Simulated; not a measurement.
# Cd2SeS: the cost of one run

Method: DFT PBE, scalar-relativistic, plane waves, PAW.

### 1 The system as given

The structure is tetragonal, space group I-4m2 (No. 119). The conventional cell has a = 5.941 Å, b = 5.941 Å, c = 6.752 Å, α = 90.00°, β = 90.00°, γ = 90.00°. Cd (site symmetry 2mm) is surrounded by 1 Cd at 2.22 Å and 2 S at 3.03 Å and 2 Se at 3.03 Å. Se (site symmetry -4m2) is surrounded by 4 Cd at 3.03 Å. Around S (site symmetry -4m2) lie 4 Cd at 3.03 Å.

Structure file:

```cif
data_structure
_symmetry_space_group_name_H-M 'P 1'
_symmetry_Int_Tables_number 1
_cell_length_a 5.3896
_cell_length_b 5.3896
_cell_length_c 5.3896
_cell_angle_alpha 113.105
_cell_angle_beta 113.105
_cell_angle_gamma 102.425
_cell_volume 119.17
loop_
_atom_site_label
_atom_site_type_symbol
_atom_site_fract_x
_atom_site_fract_y
_atom_site_fract_z
_atom_site_occupancy
Cd1 Cd 0.66451 0.66451 0.00000 1
Cd2 Cd 0.33549 0.33549 0.00000 1
Se1 Se 0.25000 0.75000 0.50000 1
S1 S 0.75000 0.25000 0.50000 1
```

A structure generator made this guess: random cell by space group and Wyckoff sites (I-4m2, No. 119). Lengths come from tabulated atomic sizes and are only a guess.

### 2 A first look at the guess

Input file input.yaml:

```yaml
crystal:
  lattice:
    - [-2.97056152, 2.97056152, 3.37620868]
    - [2.97056152, -2.97056152, 3.37620868]
    - [2.97056152, 2.97056152, -3.37620868]
  atoms:
    - { symbol: Cd, position: [0.66450659, 0.66450659, 0.0] }
    - { symbol: Cd, position: [0.33549341, 0.33549341, 0.0] }
    - { symbol: Se, position: [0.25, 0.75, 0.5] }
    - { symbol: S, position: [0.75, 0.25, 0.5] }
basis:
  ecutwfc: 420
kpoints:
  mp_grid: { grid: [4, 4, 4] }
hamiltonian:
  xc: pbe
scf:
  occupations: { method: gaussian, width: 0.1 }
  lower_state_search: "off"
output:
  forces: true
  stress: true
  eigenvalues: true
```

Command:

```bash
$ dft run input.yaml --threads 1 --pin off --max-ram 2560MiB --backend cpu --events-out ev --progress --plain --runs-dir out
```

What time and memory should one allow on 1 thread of Arm Neoverse N1, shared host?

About 7.8 s, with a peak of 0.35 GiB.
